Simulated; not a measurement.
# CsHfSc: a trial structure relaxed, part 2 of 3

Aim: relax a trial structure of CsHfSc and see where it ends.

DFT PBE, scalar-relativistic, plane waves, PAW. The steps go on from the part before.

### 3 Coarse relaxation

input.yaml

```yaml
crystal:
  lattice:
    - [2.99160416, -3.00889671, 0.0]
    - [2.99160416, 3.00889671, 0.0]
    - [0.0, 0.0, 5.89543299]
  atoms:
    - { symbol: Cs, position: [0.0, 0.0, 0.0] }
    - { symbol: Hf, position: [0.5, 0.5, 0.0] }
    - { symbol: Sc, position: [0.5, 0.5, 0.5] }
basis:
  ecutwfc: 420
kpoints:
  mp_grid: { grid: [4, 4, 4] }
hamiltonian:
  xc: pbe
scf:
  occupations: { method: gaussian, width: 0.1 }
  lower_state_search: "off"
output:
  forces: true
  stress: true
  eigenvalues: true
relax:
  adjacent_minimum: "off"
  f_tol: 0.04
  max_steps: 70
  cell: { stress_tol: 0.4 }
```

On the command line:

```bash
dft run input.yaml --threads 1 --pin off --max-ram 2560MiB --backend cpu --events-out ev --progress --plain --runs-dir out
```

Standard output:

```text
Warning: RAYON_NUM_THREADS=1 ignored (pool sized by the plan → 1); use --threads N
Engine: dft, aarch64-unknown-linux-gnu
Pseudopotentials: kind: paw
Pseudopotential: Cs, paw, valence charge 9, recommended cutoff 420 eV (normal), Cs.paw
Pseudopotential: Hf, paw, valence charge 26, recommended cutoff 420 eV (normal), Hf.paw
Pseudopotential: Sc, paw, valence charge 11, recommended cutoff 420 eV (normal), Sc.paw
Functional definition: PBE
  parameter kappa = 0.804
  parameter beta = 0.06672455060314922
  exchange = pbe_x(kappa = kappa, mu = beta*pi^2/3)
  correlation = pbe_c(beta = beta)
Crystal: 3 atoms, lattice volume = 106.135 Å³
Basis set: ecut = 420 eV, 2061 PW (Γ), exchange–correlation on 60×60×80 points (8 copies of the dense FFT grid, shifted against one another)
Bands: 28, of which v1, the nominal top of the filled ones, is band 23 counted from 1 (22 counted from 0)
Symmetry: 8 space group operations
Space group: Cmmm (ITA 65), of the structure as read, at distance tolerance 4.7e-5 Å
k-points: 21 of 64
Non-local potential: Cs, projectors of the file, l = 0: 3, l = 1: 2, l = 2: 2, l = 3: 2
Non-local potential: Hf, projectors of the file, l = 0: 3, l = 1: 2, l = 2: 2, l = 3: 3
Non-local potential: Sc, projectors of the file, l = 0: 3, l = 1: 2, l = 2: 3, l = 3: 1
PAW form: soft (Blöchl's): semilocal exchange-correlation on the pseudo side does not see the compensation charge
PAW one-centre angular grid: Cs, 194 points (default); XC on 64 Gauss nodes
PAW one-centre angular grid: Hf, 590 points (default); XC on 64 Gauss nodes
PAW one-centre angular grid: Sc, 590 points (default); XC on 64 Gauss nodes
Initial density: superposition of atomic densities (neutral atoms: chi_scale 0, normalization atom), corrected by the library's trained network
Initial wavefunctions: pseudopotential atomic-orbital guess
Functional: x = pbe(κ = 0.804, μ = 0.2195149727645171), c = pbe(β = 0.06672455060314922)
SCF iter   1: F=—  HF=-23522.018956 eV  |F-HF|=—  |Δ(HF+E_count)|=         —  Δρ=9.70e-3  dr2=2.81e-1  ethr=1.77e-3  ⟨swp⟩=5.1  Hψ=2153  notcnv=0
preconditioner: auto → LDOS  [metal: Δε(μ)=0.002 eV  Ē_g=9.368 eV  σ=0.100 eV  W_gap=0.01  n_scr=28 (ndim 8)  ℏωp=19.1 eV  f_vac=0.012  D(μ)=6.36/eV (n_scr^D=58)  β→1.0]
SCF iter   2: F=—  HF=-23521.973777 eV  |F-HF|=—  |Δ(HF+E_count)|=   4.52e-2  Δρ=4.04e-3  dr2=2.06e-2  ethr=6.11e-4  ⟨swp⟩=2.0  Hψ=904  notcnv=0  defer=6
SCF iter   3: F=—  HF=-23521.977855 eV  |F-HF|=—  |Δ(HF+E_count)|=   4.08e-3  Δρ=2.43e-3  dr2=1.50e-2  ethr=4.47e-5  ⟨swp⟩=2.0  Hψ=1155  notcnv=0  defer=6
SCF iter   4: F=—  HF=-23521.974914 eV  |F-HF|=—  |Δ(HF+E_count)|=   2.94e-3  Δρ=1.17e-3  dr2=9.64e-4  ethr=3.26e-5  ⟨swp⟩=2.0  Hψ=1072  notcnv=0  defer=6
SCF iter   5: F=—  HF=-23521.973538 eV  |F-HF|=—  |Δ(HF+E_count)|=   1.38e-3  Δρ=4.89e-4  dr2=4.67e-4  ethr=2.10e-6  ⟨swp⟩=2.2  Hψ=1083  notcnv=0  defer=6
SCF iter   6: F=—  HF=-23521.973509 eV  |F-HF|=—  |Δ(HF+E_count)|=   2.85e-5  Δρ=1.27e-4  dr2=2.25e-5  ethr=1.02e-6  ⟨swp⟩=2.0  Hψ=656  notcnv=0  defer=6
SCF iter   7: F=—  HF=-23521.973501 eV  |F-HF|=—  |Δ(HF+E_count)|=   8.62e-6  Δρ=3.34e-5  dr2=1.47e-6  ethr=4.90e-8  ⟨swp⟩=2.1  Hψ=783  notcnv=0  defer=6
SCF iter   8: F=-23521.973501 eV  HF=-23521.973501 eV  |F-HF|=5.14e-8  |Δ(HF+E_count)|=   2.46e-7  Δρ=1.13e-5  dr2=8.95e-8  ethr=2.17e-10  ⟨swp⟩=4.6  Hψ=2797  notcnv=0
SCF 1 converged in 8 iterations: F = -23521.973501 eV  dr2 = 8.95e-8
relax step   1: F+E_penalty+E_count = -23521.97350091 eV  Δ(F+E_penalty+E_count) = +0.000e0 eV  max|allowed force component| = 1.735e-29 eV/Å  Δτ_max = 0.0000 Å  P = +2.009 GPa  Ω = 106.135 Å³  (8 SCF iters, dr2 threshold 1.00e-7 eV, accepted)
Crystal: 3 atoms, lattice volume = 114.433 Å³
Basis set: ecut = 420 eV, 2259 PW (Γ), exchange–correlation on 60×60×80 points (8 copies of the dense FFT grid, shifted against one another)
Initial density: handed on by an earlier stage of this run
Initial wavefunctions: those handed on with the density
iter 1 solved again at ethr=1.82e-3 eV; its pass at ethr=3.10e-3 eV (dr2=8.36e-1 eV) is discarded
SCF iter   1: F=—  HF=-23522.262126 eV  |F-HF|=—  |Δ(HF+E_count)|=         —  Δρ=1.41e-2  dr2=8.36e-1  ethr=1.82e-3  ⟨swp⟩=1.0  Hψ=3700  notcnv=0
preconditioner: auto → LDOS  [metal: Δε(μ)=0.010 eV  Ē_g=9.333 eV  σ=0.100 eV  W_gap=0.06  n_scr=28 (ndim 8)  ℏωp=18.4 eV  f_vac=0.020  D(μ)=9.65/eV (n_scr^D=122)  β→1.0]
SCF iter   2: F=—  HF=-23522.201474 eV  |F-HF|=—  |Δ(HF+E_count)|=   6.07e-2  Δρ=6.84e-3  dr2=1.57e-1  ethr=1.82e-3  ⟨swp⟩=1.9  Hψ=642  notcnv=0
SCF iter   3: F=—  HF=-23522.194178 eV  |F-HF|=—  |Δ(HF+E_count)|=   7.30e-3  Δρ=4.23e-3  dr2=3.68e-2  ethr=3.42e-4  ⟨swp⟩=2.0  Hψ=1034  notcnv=0  defer=1
SCF iter   4: F=—  HF=-23522.190922 eV  |F-HF|=—  |Δ(HF+E_count)|=   3.26e-3  Δρ=1.80e-3  dr2=9.55e-3  ethr=7.99e-5  ⟨swp⟩=2.0  Hψ=993  notcnv=0  defer=1
SCF iter   5: F=—  HF=-23522.188739 eV  |F-HF|=—  |Δ(HF+E_count)|=   2.18e-3  Δρ=5.62e-4  dr2=3.42e-4  ethr=2.08e-5  ⟨swp⟩=2.1  Hψ=1050  notcnv=0  defer=1
SCF iter   6: F=—  HF=-23522.188809 eV  |F-HF|=—  |Δ(HF+E_count)|=   6.98e-5  Δρ=1.85e-4  dr2=8.30e-5  ethr=7.43e-7  ⟨swp⟩=2.0  Hψ=1048  notcnv=0  defer=1
SCF iter   7: F=—  HF=-23522.188804 eV  |F-HF|=—  |Δ(HF+E_count)|=   4.73e-6  Δρ=7.19e-5  dr2=1.12e-5  ethr=1.80e-7  ⟨swp⟩=3.0  Hψ=1095  notcnv=0  defer=1
SCF iter   8: F=—  HF=-23522.188804 eV  |F-HF|=—  |Δ(HF+E_count)|=   8.81e-8  Δρ=2.99e-5  dr2=1.84e-6  ethr=2.44e-8  ⟨swp⟩=2.0  Hψ=769  notcnv=0  defer=1
SCF iter   9: F=-23522.188804 eV  HF=-23522.188804 eV  |F-HF|=1.79e-8  |Δ(HF+E_count)|=   2.17e-7  Δρ=9.19e-6  dr2=1.26e-7  ethr=6.52e-10  ⟨swp⟩=6.5  Hψ=3348  notcnv=0
SCF 2 converged in 9 iterations: F = -23522.188804 eV  dr2 = 1.26e-7
relax step   2: F+E_penalty+E_count = -23522.18880370 eV  Δ(F+E_penalty+E_count) = -2.153e-1 eV  max|allowed force component| = 5.469e-29 eV/Å  Δτ_max = 0.0000 Å  P = +0.718 GPa  Ω = 114.433 Å³  energy of the carried Pulay correction = -7.123e-4 eV  (9 SCF iters, dr2 threshold 3.00e-7 eV, accepted)
Crystal: 3 atoms, lattice volume = 118.433 Å³
Basis set: ecut = 420 eV, 2315 PW (Γ), exchange–correlation on 60×60×80 points (8 copies of the dense FFT grid, shifted against one another)
iter 1 solved again at ethr=1.99e-3 eV; its pass at ethr=3.10e-3 eV (dr2=9.14e-1 eV) is discarded
SCF iter   1: F=—  HF=-23522.449853 eV  |F-HF|=—  |Δ(HF+E_count)|=         —  Δρ=1.67e-2  dr2=9.15e-1  ethr=1.99e-3  ⟨swp⟩=1.1  Hψ=3748  notcnv=0
preconditioner: auto → LDOS  [metal: Δε(μ)=0.056 eV  Ē_g=9.330 eV  σ=0.100 eV  W_gap=0.29  n_scr=28 (ndim 8)  ℏωp=18.1 eV  f_vac=0.031  D(μ)=7.22/eV (n_scr^D=80)  β→1.0]
SCF iter   2: F=—  HF=-23522.344963 eV  |F-HF|=—  |Δ(HF+E_count)|=   1.05e-1  Δρ=9.34e-3  dr2=1.03e-1  ethr=1.99e-3  ⟨swp⟩=2.7  Hψ=819  notcnv=0  defer=1
SCF iter   3: F=—  HF=-23522.345147 eV  |F-HF|=—  |Δ(HF+E_count)|=   1.84e-4  Δρ=4.42e-3  dr2=6.37e-2  ethr=2.25e-4  ⟨swp⟩=2.2  Hψ=1236  notcnv=0  defer=2
SCF iter   4: F=—  HF=-23522.341336 eV  |F-HF|=—  |Δ(HF+E_count)|=   3.81e-3  Δρ=2.23e-3  dr2=1.83e-2  ethr=1.38e-4  ⟨swp⟩=1.1  Hψ=597  notcnv=0  defer=3
SCF iter   5: F=—  HF=-23522.340289 eV  |F-HF|=—  |Δ(HF+E_count)|=   1.05e-3  Δρ=4.08e-4  dr2=1.65e-4  ethr=3.98e-5  ⟨swp⟩=2.0  Hψ=875  notcnv=0  defer=3
SCF iter   6: F=—  HF=-23522.340162 eV  |F-HF|=—  |Δ(HF+E_count)|=   1.26e-4  Δρ=2.84e-4  dr2=1.44e-4  ethr=3.59e-7  ⟨swp⟩=2.4  Hψ=1207  notcnv=0  defer=3
SCF iter   7: F=—  HF=-23522.340277 eV  |F-HF|=—  |Δ(HF+E_count)|=   1.15e-4  Δρ=1.78e-4  dr2=8.12e-5  ethr=3.14e-7  ⟨swp⟩=2.3  Hψ=901  notcnv=0  defer=3
SCF iter   8: F=—  HF=-23522.340275 eV  |F-HF|=—  |Δ(HF+E_count)|=   1.83e-6  Δρ=7.70e-5  dr2=1.48e-5  ethr=1.77e-7  ⟨swp⟩=1.8  Hψ=675  notcnv=0  defer=3
SCF iter   9: F=—  HF=-23522.340276 eV  |F-HF|=—  |Δ(HF+E_count)|=   4.12e-7  Δρ=2.02e-5  dr2=7.22e-7  ethr=3.21e-8  ⟨swp⟩=2.0  Hψ=893  notcnv=0  defer=3
SCF iter  10: F=-23522.340275 eV  HF=-23522.340275 eV  |F-HF|=6.13e-8  |Δ(HF+E_count)|=   3.43e-8  Δρ=7.87e-6  dr2=1.03e-7  ethr=6.52e-10  ⟨swp⟩=8.3  Hψ=3198  notcnv=0
SCF 3 converged in 10 iterations: F = -23522.340275 eV  dr2 = 1.03e-7
relax step   3: F+E_penalty+E_count = -23522.34027543 eV  Δ(F+E_penalty+E_count) = -1.515e-1 eV  max|allowed force component| = 2.655e-29 eV/Å  Δτ_max = 0.0000 Å  P = +1.012 GPa  Ω = 118.433 Å³  energy of the carried Pulay correction = -1.063e-3 eV  (10 SCF iters, dr2 threshold 3.00e-7 eV, accepted)
Crystal: 3 atoms, lattice volume = 127.327 Å³
Basis set: ecut = 420 eV, 2495 PW (Γ), exchange–correlation on 60×60×80 points (8 copies of the dense FFT grid, shifted against one another)
iter 1 solved again at ethr=4.29e-4 eV; its pass at ethr=3.10e-3 eV (dr2=1.98e-1 eV) is discarded
SCF iter   1: F=—  HF=-23522.431275 eV  |F-HF|=—  |Δ(HF+E_count)|=         —  Δρ=7.66e-3  dr2=1.98e-1  ethr=4.29e-4  ⟨swp⟩=1.0  Hψ=3651  notcnv=0
preconditioner: auto → LDOS  [metal: Δε(μ)=0.020 eV  Ē_g=9.360 eV  σ=0.100 eV  W_gap=0.11  n_scr=26 (ndim 8)  ℏωp=17.4 eV  f_vac=0.047  D(μ)=8.50/eV (n_scr^D=82)  β→1.0]
SCF iter   2: F=—  HF=-23522.406451 eV  |F-HF|=—  |Δ(HF+E_count)|=   2.48e-2  Δρ=3.68e-3  dr2=2.71e-2  ethr=4.29e-4  ⟨swp⟩=2.2  Hψ=763  notcnv=0
SCF iter   3: F=—  HF=-23522.408238 eV  |F-HF|=—  |Δ(HF+E_count)|=   1.79e-3  Δρ=2.34e-3  dr2=1.70e-2  ethr=5.89e-5  ⟨swp⟩=2.0  Hψ=1048  notcnv=0
SCF iter   4: F=—  HF=-23522.406697 eV  |F-HF|=—  |Δ(HF+E_count)|=   1.54e-3  Δρ=4.77e-4  dr2=4.07e-4  ethr=3.70e-5  ⟨swp⟩=1.9  Hψ=632  notcnv=0
SCF iter   5: F=—  HF=-23522.406820 eV  |F-HF|=—  |Δ(HF+E_count)|=   1.23e-4  Δρ=2.28e-4  dr2=1.26e-4  ethr=8.84e-7  ⟨swp⟩=2.0  Hψ=1102  notcnv=0
SCF iter   6: F=—  HF=-23522.407102 eV  |F-HF|=—  |Δ(HF+E_count)|=   2.81e-4  Δρ=9.94e-5  dr2=1.33e-5  ethr=2.73e-7  ⟨swp⟩=2.2  Hψ=1124  notcnv=0
SCF iter   7: F=—  HF=-23522.407109 eV  |F-HF|=—  |Δ(HF+E_count)|=   7.15e-6  Δρ=5.31e-5  dr2=6.20e-6  ethr=2.89e-8  ⟨swp⟩=2.0  Hψ=1046  notcnv=0
SCF iter   8: F=—  HF=-23522.407108 eV  |F-HF|=—  |Δ(HF+E_count)|=   6.03e-7  Δρ=2.03e-5  dr2=6.04e-7  ethr=1.35e-8  ⟨swp⟩=2.0  Hψ=681  notcnv=0
SCF iter   9: F=-23522.407109 eV  HF=-23522.407109 eV  |F-HF|=2.94e-8  |Δ(HF+E_count)|=   2.66e-7  Δρ=7.94e-6  dr2=6.96e-8  ethr=6.52e-10  ⟨swp⟩=8.0  Hψ=3217  notcnv=0
SCF 4 converged in 9 iterations: F = -23522.407109 eV  dr2 = 6.96e-8
relax step   4: F+E_penalty+E_count = -23522.40710859 eV  Δ(F+E_penalty+E_count) = -6.683e-2 eV  max|allowed force component| = 1.683e-29 eV/Å  Δτ_max = 0.0000 Å  P = +0.215 GPa  Ω = 127.327 Å³  energy of the carried Pulay correction = -1.747e-3 eV  (9 SCF iters, dr2 threshold 3.00e-7 eV, accepted)
Crystal: 3 atoms, lattice volume = 131.327 Å³
Basis set: ecut = 420 eV, 2597 PW (Γ), exchange–correlation on 60×60×80 points (8 copies of the dense FFT grid, shifted against one another)
iter 1 solved again at ethr=1.92e-4 eV; its pass at ethr=3.10e-3 eV (dr2=8.84e-2 eV) is discarded
SCF iter   1: F=—  HF=-23522.426687 eV  |F-HF|=—  |Δ(HF+E_count)|=         —  Δρ=5.42e-3  dr2=9.15e-2  ethr=1.92e-4  ⟨swp⟩=2.0  Hψ=3525  notcnv=0
preconditioner: auto → LDOS  [metal: Δε(μ)=0.098 eV  Ē_g=9.336 eV  σ=0.100 eV  W_gap=0.46  n_scr=26 (ndim 8)  ℏωp=17.1 eV  f_vac=0.051  D(μ)=7.25/eV (n_scr^D=80)  β→1.0]
SCF iter   2: F=—  HF=-23522.413276 eV  |F-HF|=—  |Δ(HF+E_count)|=   1.34e-2  Δρ=2.54e-3  dr2=8.03e-3  ethr=1.92e-4  ⟨swp⟩=2.1  Hψ=772  notcnv=0
SCF iter   3: F=—  HF=-23522.415475 eV  |F-HF|=—  |Δ(HF+E_count)|=   2.20e-3  Δρ=1.33e-3  dr2=5.67e-3  ethr=1.75e-5  ⟨swp⟩=2.0  Hψ=1024  notcnv=0
SCF iter   4: F=—  HF=-23522.414982 eV  |F-HF|=—  |Δ(HF+E_count)|=   4.93e-4  Δρ=3.62e-4  dr2=1.14e-4  ethr=1.23e-5  ⟨swp⟩=2.0  Hψ=823  notcnv=0
SCF iter   5: F=—  HF=-23522.415555 eV  |F-HF|=—  |Δ(HF+E_count)|=   5.73e-4  Δρ=1.92e-4  dr2=6.34e-5  ethr=2.48e-7  ⟨swp⟩=3.0  Hψ=1366  notcnv=0
SCF iter   6: F=—  HF=-23522.415543 eV  |F-HF|=—  |Δ(HF+E_count)|=   1.26e-5  Δρ=7.94e-5  dr2=7.40e-6  ethr=1.38e-7  ⟨swp⟩=2.0  Hψ=1052  notcnv=0
SCF iter   7: F=—  HF=-23522.415547 eV  |F-HF|=—  |Δ(HF+E_count)|=   4.26e-6  Δρ=3.31e-5  dr2=1.43e-6  ethr=1.61e-8  ⟨swp⟩=2.1  Hψ=1027  notcnv=0
SCF iter   8: F=-23522.415548 eV  HF=-23522.415548 eV  |F-HF|=7.41e-8  |Δ(HF+E_count)|=   6.46e-7  Δρ=1.16e-5  dr2=1.18e-7  ethr=6.52e-10  ⟨swp⟩=8.2  Hψ=3302  notcnv=0
SCF 5 converged in 8 iterations: F = -23522.415548 eV  dr2 = 1.18e-7
relax step   5: F+E_penalty+E_count = -23522.41554784 eV  Δ(F+E_penalty+E_count) = -8.439e-3 eV  max|allowed force component| = 1.683e-29 eV/Å  Δτ_max = 0.0000 Å  P = +0.056 GPa  Ω = 131.327 Å³  energy of the carried Pulay correction = -2.045e-3 eV  (8 SCF iters, dr2 threshold 3.00e-7 eV, accepted)
Basis set: ecut = 420 eV, 2597 PW (Γ), exchange–correlation on 72×72×72 points (8 copies of the dense FFT grid, shifted against one another)
Initial wavefunctions: pseudopotential atomic-orbital guess (no wavefunctions were taken with the density)
iter 1 solved again at ethr=3.48e-7 eV; its pass at ethr=3.10e-3 eV (dr2=1.60e-4 eV) is discarded
SCF iter   1: F=—  HF=-23522.432938 eV  |F-HF|=—  |Δ(HF+E_count)|=         —  Δρ=3.50e-4  dr2=2.73e-5  ethr=3.48e-7  ⟨swp⟩=3.0  Hψ=3714  notcnv=0
preconditioner: auto → LDOS  [metal: Δε(μ)=0.032 eV  Ē_g=9.400 eV  σ=0.100 eV  W_gap=0.17  n_scr=26 (ndim 8)  ℏωp=17.1 eV  f_vac=0.048  D(μ)=7.91/eV (n_scr^D=80)  β→1.0]
SCF iter   2: F=—  HF=-23522.433637 eV  |F-HF|=—  |Δ(HF+E_count)|=   6.99e-4  Δρ=7.60e-4  dr2=9.54e-4  ethr=5.94e-8  ⟨swp⟩=3.0  Hψ=1557  notcnv=0  recentre
SCF iter   3: F=—  HF=-23522.432585 eV  |F-HF|=—  |Δ(HF+E_count)|=   1.05e-3  Δρ=9.51e-5  dr2=6.54e-6  ethr=5.94e-8  ⟨swp⟩=3.0  Hψ=1548  notcnv=0
SCF iter   4: F=—  HF=-23522.432552 eV  |F-HF|=—  |Δ(HF+E_count)|=   3.21e-5  Δρ=3.68e-5  dr2=3.99e-6  ethr=1.42e-8  ⟨swp⟩=2.0  Hψ=1072  notcnv=0
SCF iter   5: F=—  HF=-23522.432555 eV  |F-HF|=—  |Δ(HF+E_count)|=   3.02e-6  Δρ=1.41e-5  dr2=5.69e-7  ethr=8.66e-9  ⟨swp⟩=2.0  Hψ=644  notcnv=0
SCF iter   6: F=—  HF=-23522.432555 eV  |F-HF|=—  |Δ(HF+E_count)|=   3.18e-8  Δρ=3.60e-6  dr2=2.85e-8  ethr=1.24e-9  ⟨swp⟩=3.0  Hψ=1038  notcnv=0
SCF iter   7: F=-23522.432555 eV  HF=-23522.432555 eV  |F-HF|=4.84e-10  |Δ(HF+E_count)|=  7.89e-10  Δρ=7.42e-7  dr2=1.37e-9  ethr=4.17e-12  ⟨swp⟩=3.5  Hψ=2291  notcnv=0
SCF 6 converged in 7 iterations: F = -23522.432555 eV  dr2 = 1.37e-9
relax step   6: F+E_penalty+E_count = -23522.43255546 eV  Δ(F+E_penalty+E_count) = -1.701e-2 eV  max|allowed force component| = 1.683e-29 eV/Å  Δτ_max = 0.0000 Å  P = +0.310 GPa  Ω = 131.327 Å³  stress off target by 3.33e-1 GPa  SCF on the basis re-selected at this cell (its energy is not comparable with the rows above)  (7 SCF iters)
basis re-selected at this cell: Δ(F+E_penalty+E_count) = -1.701e-2 eV, ΔP = +0.254 GPa vs the last step (what re-selecting the basis moved, of the pressure what is left beyond the Pulay correction that the steps carried, after the strain that the cell walked since its last selection, with what the two solves' SCF thresholds leave and, on support functions, any second-order correction that the steps lacked; it is no measure of the basis error at this ecutwfc). The dense FFT grid was sized anew with the basis: this SCF ran on 36×36×36 points, the steps before it on 30×30×40, so part of this shift can come from that change (see relax.cell in the input reference). This SCF's stress stands 3.33e-1 GPa from its target on what of the cell is left free (relax.cell.stress_tol is 4.00e-1 GPa) and its largest allowed force component is 1.68e-29 eV/Å (relax.f_tol is 4.00e-2 eV/Å): within both
SCF converged after 7 iterations
Free energy (F): -23522.432555 eV
Harris-Foulkes:  -23522.432555 eV  (|F-HF|=4.84e-10)
Internal energy: -23522.392973 eV  (E = F + TS)
E sigma→0 (E₀):  -23522.412764 eV
Entropy (-TS):   -0.039582 eV (-13.194 meV/atom)
Fermi energy:    6.781437 eV
--- Per-component energies (eV) ---
  E_band       = -546.845792
  E_kinetic    = 830.378622
  E_local      = -9817.800603  (includes V_loc(G=0)·N_el)
  E_nonlocal   = -1128.208198
  E_hartree    = 4402.086671
  E_xc         = -576.187403
  E_vxc        = -518.459163  (∫ρ·V_xc dr)
  E_paw        = -12951.097501  (= ΣΔE_a)
  E_vpaw       = 1283.072353  (= ΣTr[D̂ρ^β])
  E_aug_tail   = 0.000007  (compensation charges beyond the density's cutoff)
  E_ewald      = -4281.564568
  E_smearing   = -0.039582  (= −TS)
  E_closure    = -0.000000  (closes the sum)
  Σ components = -23522.432555   (vs F -23522.432555, Δ=0.00e0)
--- Forces (eV/Å), atoms counted from 1 ---
  atom   1  Cs     0.00000000     0.00000000     0.00000000
  atom   2  Hf     0.00000000     0.00000000     0.00000000
  atom   3  Sc     0.00000000     0.00000000     0.00000000
  max |Σ_I F_I| component: 2.52e-29 eV/Å
--- Stress (GPa, compression-positive) ---
        0.333410       0.000000       0.000000
        0.000000       0.311200       0.000000
        0.000000       0.000000       0.285626
  P = ⅓ Tr σ = 0.3101 GPa (3.101 kbar)
--- Band table (eV; the first three rows and the last of 21) ---
  k-point 0: bands = ["-55.5669", "-42.7619", "-24.3846", "-24.3844", "-24.1628", "-21.5270", "-21.5268", "-21.0563", "-15.4323", "-5.6931", "-5.6931", "-5.5421", "-5.5242", "-5.4858", "-5.4858", "-5.4776", "-2.3556", "-2.3540", "-2.1991", "3.1270", "5.9081", "6.0710", "6.2560", "6.2577", "6.9694", "7.1641", "8.6029", "8.9735"]
  k-point 1: bands = ["-55.5668", "-42.7630", "-24.3836", "-24.3833", "-24.0876", "-21.5289", "-21.5287", "-21.1617", "-15.4306", "-5.6931", "-5.6931", "-5.5422", "-5.5242", "-5.4868", "-5.4868", "-5.4819", "-2.3515", "-2.3500", "-2.2614", "3.6039", "6.0696", "6.4403", "6.5995", "6.6014", "6.7906", "7.0702", "8.2466", "8.7978"]
  k-point 2: bands = ["-55.5667", "-42.7642", "-24.3825", "-24.3823", "-24.0070", "-21.5308", "-21.5306", "-21.2723", "-15.4290", "-5.6931", "-5.6931", "-5.5422", "-5.5243", "-5.4879", "-5.4878", "-5.4861", "-2.3474", "-2.3459", "-2.3212", "4.3172", "5.7308", "6.2865", "7.1927", "7.2760", "7.2790", "7.8520", "8.0389", "8.0394"]
  k-point 20: bands = ["-55.5667", "-42.7641", "-24.3845", "-24.3843", "-24.0066", "-21.5321", "-21.5319", "-21.2720", "-15.4092", "-5.6917", "-5.6917", "-5.5429", "-5.5238", "-5.4884", "-5.4883", "-5.4856", "-2.5599", "-2.5588", "-2.2454", "5.3251", "6.1381", "6.1382", "7.5146", "7.5358", "7.5974", "7.5990", "8.0434", "8.2749"]
--- Relaxed structure (5 steps of the walk, 5 accepted, 1 SCFs on fresh bases) ---
  F+E_penalty+E_count = -23522.43255546 eV   max|allowed force component| = 1.683e-29 eV/Å   (the final SCF, on the basis selected at the relaxed cell)
  cell:  # Å, volume = 131.3272 Å³
    - [3.505699816623799, -3.5080706146380405, 0.0]
    - [3.505699816623799, 3.5080706146380405, 0.0]
    - [0.0, 0.0, 5.33926768684835]
  atoms:
    - { symbol: Cs, position: [2.2884307993437884e-35, 2.2884307993437884e-35, 0.0] }
    - { symbol: Hf, position: [0.5, 0.5, 0.0] }
    - { symbol: Sc, position: [0.5, 0.5, 0.49999999999999994] }
```

Run time: 26 s. Hardware: 1 thread of Arm Neoverse V2, shared host; peak memory 0.44 GiB.

The steps of the relaxation:

```csv
step,E - E(step 1) (eV/cell),largest force component (eV/Å),pressure (GPa),volume (Å³)
1,0.0000,0.0000,2.01,106.13
2,-0.2153,0.0000,0.72,114.43
3,-0.3668,0.0000,1.01,118.43
4,-0.4336,0.0000,0.22,127.33
5,-0.4420,0.0000,0.06,131.33
6,-0.4591,0.0000,0.31,131.33
```

Step 1 is the start. Step 6 repeats the geometry before it on a plane-wave basis chosen anew for that cell, so its energy need not be comparable with the rows above.

Lengths and angles in the start's conventional setting:

|  | before | after | change |
| --- | --- | --- | --- |
| a (Å) | 5.983 | 7.011 | +17.2 % |
| b (Å) | 6.018 | 7.016 | +16.6 % |
| c (Å) | 5.895 | 5.339 | -9.4 % |
| volume (Å³/atom) | 35.38 | 43.78 | +23.7 % |
| shortest distance (Å) | 2.948 | 2.670 | -9.4 % |
| space group (0.01 Å) | Cmmm | P4/mmm | changed |

The run keeps the 8 symmetry operations of the start, so it could not have lowered the symmetry.

(Continued in part 3 of 3.)
